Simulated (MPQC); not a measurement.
# A workflow on B

We compute a single-point energy (doublet B, UHF/STO-3G), then the energy (triplet BSiH3, UHF/cc-pVDZ), then a single-point energy (doublet B, UHF/cc-pVDZ), then the energy (triplet BSiH3, UHF/cc-pVTZ), then a single-point energy (doublet B, UHF/cc-pVTZ) of B and its partners. 

Program for the calculation: MPQC 2.3.1.

2 further runs of the same task are left out: 2 set aside as unsound or not needed. Runs told in other sessions of the task aren't counted.

## Step 1: A single-point energy at UHF/STO-3G (run 1)

run.in

```
molecule<Molecule>: (
    symmetry = c1
    unit = angstrom
    { atoms geometry } = {
        B  [ 0.000000     0.000000     0.000000 ]
    }
)
basis<GaussianBasisSet>: (
    name = "STO-3G"
    molecule = $:molecule
    basisdir = "."
    puream = yes
)
mpqc: (
    checkpoint = no
    savestate = no
    restart = no
    do_energy = yes
    do_gradient = no
    optimize = no
    mole<UHF>: (
        molecule = $:molecule
        basis = $:basis
        total_charge = 0
        multiplicity = 2
        memory = 1000000000
        print_evals = yes
        print_npa = yes
        maxiter = 70
        value_accuracy = 1e-08
        guess_wavefunction<UHF>: (
            molecule = $:molecule
            total_charge = 0
            multiplicity = 2
            memory = 1000000000
            value_accuracy = 1e-3
            basis<GaussianBasisSet>: (
                name = "3-21G"
                molecule = $:molecule
            )
        )
    )
)
```

The basis set STO-3G is read from a file made from the Basis Set Exchange's data (not shown).

Run with:

```bash
$ mpqc run.in > run.out
```

The log of the run:

```text
MPQC: Massively Parallel Quantum Chemistry
                                   Version 2.3.1

  Using IntegralV3 by default for molecular integrals evaluation

      USCF::init: total charge = 0

      alpha = [ 3 ]
      beta  = [ 2 ]

  USCF::init: total charge = 0

  alpha = [ 3 ]
  beta  = [ 2 ]

  Molecular formula B

  MPQC options:
    matrixkit     = <ReplSCMatrixKit>
    restart       = no
    checkpoint    = no
    savestate     = no
    do_energy     = yes
    do_gradient   = no
    optimize      = no
    write_pdb     = no
    print_mole    = yes
    print_timings = yes

  SCF::compute: energy accuracy = 1.0000000e-08

  nuclear repulsion energy =    0.0000000000

  Projecting guess wavefunction into the present basis set

      SCF::compute: energy accuracy = 1.0000000e-03

      nuclear repulsion energy =    0.0000000000

      Starting from core Hamiltonian guess

      Using symmetric orthogonalization.
      n(basis):             9
      Maximum orthogonalization residual = 1.85014
      Minimum orthogonalization residual = 0.224638
      Beginning iterations.  Basis is 3-21G.
      iter     1 energy =  -24.2064579849 delta = 3.61348e-01
      iter     2 energy =  -24.3782652107 delta = 1.32594e-01
      iter     3 energy =  -24.3890362171 delta = 3.50311e-02
      iter     4 energy =  -24.3896866183 delta = 7.43506e-03
      iter     5 energy =  -24.3897498734 delta = 1.57582e-03

      <S^2>exact = 0.750000
      <S^2>      = 0.750326

      total scf energy =  -24.3897498734

      Projecting the guess density.

        The number of electrons in the guess density = 3
        Using symmetric orthogonalization.
        n(basis):             5
        Maximum orthogonalization residual = 1.26933
        Minimum orthogonalization residual = 0.730672
        The number of electrons in the projected density = 2.89957

      Projecting the guess density.

        The number of electrons in the guess density = 2
        The number of electrons in the projected density = 1.96649

  Beginning iterations.  Basis is STO-3G.
  iter     1 energy =  -24.1489886649 delta = 8.32112e-01

  <S^2>exact = 0.750000
  <S^2>      = 0.750000

  total scf energy =  -24.1489886649
Value of the MolecularEnergy:  -24.1489886649

  Function Parameters:
    value_accuracy    = 5.539609e-16 (1.000000e-08) (computed)
    gradient_accuracy = 0.000000e+00 (1.000000e-06)
    hessian_accuracy  = 0.000000e+00 (1.000000e-04)

  Molecule:
    Molecular formula: B
    molecule<Molecule>: (
      symmetry = c1
      unit = "angstrom"
      {  n atoms                        geometry                     }={
         1     B [    0.0000000000     0.0000000000     0.0000000000]
      }
    )
    Atomic Masses:
       11.00931

  Electronic basis:
    GaussianBasisSet:
      nbasis = 5
      nshell = 3
      nprim  = 9
      name = "STO-3G"
  Natural Population Analysis:
     n   atom    charge     ne(S)     ne(P)
      1    B   -0.000000  4.000000  1.000000

  SCF Parameters:
    maxiter = 70
    density_reset_frequency = 10
    level_shift = 0.250000

  UnrestrictedSCF Parameters:
    charge = 0
    nalpha = 3
    nbeta = 2
    alpha = [ 3 ]
    beta  = [ 2 ]

                          CPU Wall
mpqc:                    0.01 0.01
  NAO:                   0.00 0.00
  calc:                  0.00 0.00
    vector:              0.00 0.00
      density:           0.00 0.00
      evals:             0.00 0.00
      extrap:            0.00 0.00
      fock:              0.00 0.00
      vector:            0.00 0.00
        density:         0.00 0.00
        evals:           0.00 0.00
        extrap:          0.00 0.00
        fock:            0.00 0.00
  input:                 0.01 0.01
```

Wall time 0.08 s (1 thread of Arm Neoverse V2, shared host).

## Step 2: BSiH3: the energy at UHF/cc-pVDZ (run 2)

Changes to run.in since step 1:

```diff
@@ -4,3 +4,7 @@
     { atoms geometry } = {
-        B  [ 0.000000     0.000000     0.000000 ]
+        B  [ -0.206730    -0.708170     0.126670 ]
+        Si [ 0.760780     0.829450    -0.350440 ]
+        H  [ -1.303690    -0.620750     0.549520 ]
+        H  [ 0.263590    -1.779740     0.010050 ]
+        H  [ 0.486040     2.279200    -0.335800 ]
     }
@@ -8,3 +12,3 @@
 basis<GaussianBasisSet>: (
-    name = "STO-3G"
+    name = "cc-pVDZ"
     molecule = $:molecule
@@ -24,3 +28,3 @@
         total_charge = 0
-        multiplicity = 2
+        multiplicity = 3
         memory = 1000000000
@@ -33,3 +37,3 @@
             total_charge = 0
-            multiplicity = 2
+            multiplicity = 3
             memory = 1000000000
```

The basis set cc-pVDZ is read from a file made from the Basis Set Exchange's data (not shown).

Run with:

```bash
$ mpqc run.in > run.out
```

The log of the run, shortened:

```text
MPQC: Massively Parallel Quantum Chemistry
[...]
      USCF::init: total charge = 0
[...]
      iter     1 energy = -312.8596387280 delta = 2.54335e-01
[...]
  <S^2>      = 2.009301
  total scf energy = -315.2653777113
Value of the MolecularEnergy: -315.2653777113
[...]
      symmetry = c1
[...]
      nbasis = 47
[...]
    nalpha = 12
    nbeta = 10
[...]
```

Wall time 4.2 s (1 thread of Arm Neoverse V2, shared host).

Runs 3 to 4 aren't shown in full; the table further down has their settings and results.

## Step 3: The B atom: the energy at UHF/cc-pVTZ (run 5)

Changes to run.in since step 2:

```diff
@@ -4,7 +4,3 @@
     { atoms geometry } = {
-        B  [ -0.206730    -0.708170     0.126670 ]
-        Si [ 0.760780     0.829450    -0.350440 ]
-        H  [ -1.303690    -0.620750     0.549520 ]
-        H  [ 0.263590    -1.779740     0.010050 ]
-        H  [ 0.486040     2.279200    -0.335800 ]
+        B  [ 0.000000     0.000000     0.000000 ]
     }
@@ -12,3 +8,3 @@
 basis<GaussianBasisSet>: (
-    name = "cc-pVDZ"
+    name = "cc-pVTZ"
     molecule = $:molecule
@@ -28,3 +24,3 @@
         total_charge = 0
-        multiplicity = 3
+        multiplicity = 2
         memory = 1000000000
@@ -37,3 +33,3 @@
             total_charge = 0
-            multiplicity = 3
+            multiplicity = 2
             memory = 1000000000
```

The basis set cc-pVTZ is read from a file made from the Basis Set Exchange's data (not shown).

Run the same way, it converges to -24.53207 Eh (log not shown).

## Step 4: The series

| run | level | partner | energy (Eh) | ⟨S²⟩ | wall time |
| --- | --- | --- | --- | --- | --- |
| 1 | UHF/STO-3G | atoms | -24.148989 | 0.750 | 0.08 s |
| 2 | UHF/cc-pVDZ | base | -315.265378 | 2.009 | 4.2 s |
| 3 | UHF/cc-pVDZ | atoms | -24.529962 | 0.757 | 0.1 s |
| 4 | UHF/cc-pVTZ | base | -315.284211 | 2.011 | 49 s |
| 5 | UHF/cc-pVTZ | atoms | -24.532068 | 0.760 | 0.16 s |

## Step 5: Results

```
                   quantity         value
B atom, run 5: total energy  -24.53207 Eh
        B atom, run 5: ⟨S²⟩         0.760
```

In words: In run 1 the basis is minimal, so the values are rough. All runs together took 54 s, the longest 49 s.
